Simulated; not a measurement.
Predict the output of the script below (the DFT code, driven from Python).

Script `bde.py`:
```python
import dft as az

BASIS_SET = "6-31G*"
FUNCTIONAL = "B3LYP"
VDW = "d4"


def single_point(molecule, charge=0, unpaired=0):
    calc = molecule.calculation().basis(gaussian=BASIS_SET).functional(FUNCTIONAL, dispersion=VDW)
    if charge:
        calc = calc.charge(charge)
    if unpaired:
        calc = calc.spin("collinear", total=unpaired)
    report = calc.run().report
    if report["published_state_doubts"]:
        print("  doubts:", report["published_state_doubts"])
    return report["free_energy_ev"]

def without(molecule, index):
    rest = az.Crystal.molecule()
    for i, site in enumerate(molecule.cartesian_sites):
        if i != index:
            rest = rest.atom(site.symbol, site.position_ang)
    return rest

c2h5bo2 = (
    az.Crystal.molecule()
    .atom("B", [-0.4009, 1.8045, -1.0438])
    .atom("O", [-0.6354, 0.6762, -0.1524])
    .atom("C", [0.2955, -0.3222, 0.0056])
    .atom("C", [0.1272, -1.4354, 0.9583])
    .atom("O", [1.4404, -0.2795, -0.5958])
    .atom("H", [-1.3067, 2.6724, -1.1487])
    .atom("H", [0.5687, 1.9852, -1.6817])
    .atom("H", [0.5502, -1.2052, 1.9408])
    .atom("H", [0.484, -2.3741, 0.6067])
    .atom("H", [-1.0399, -1.5729, 1.1138])
)

whole = single_point(c2h5bo2, 0)
hydrogen = single_point(az.Crystal.molecule().atom("H", (0, 0, 0)), 0, 1)
print(f"E(molecule) = {whole:.5f} eV, E(H) = {hydrogen:.5f} eV")
for index in [6, 9]:
    radical = single_point(without(c2h5bo2, index), 0, 1)
    print(f"H{index}: homolysis {(radical + hydrogen - whole):.3f} eV")
```

Output of `python bde.py`:
```text
E(molecule) = -6926.31196 eV, E(H) = -13.61312 eV
H6: homolysis 4.823 eV
H9: homolysis 4.658 eV
```

What to keep in mind:
- Total energies depend on the basis set; only differences at equal settings carry meaning.
- The geometry is a force-field or estimated start, not a minimum of this method, and the basis set is short of its limit. All parts are taken at fixed geometry, without zero-point energy.
- b3lyp holds the VWN-RPA fit, as in Gaussian; the form of ORCA and Turbomole is b3lyp5.
- Wall time of the script: 12 s on 1 thread of Arm Neoverse V1, with other jobs on the host, peak memory 0.25 GiB.
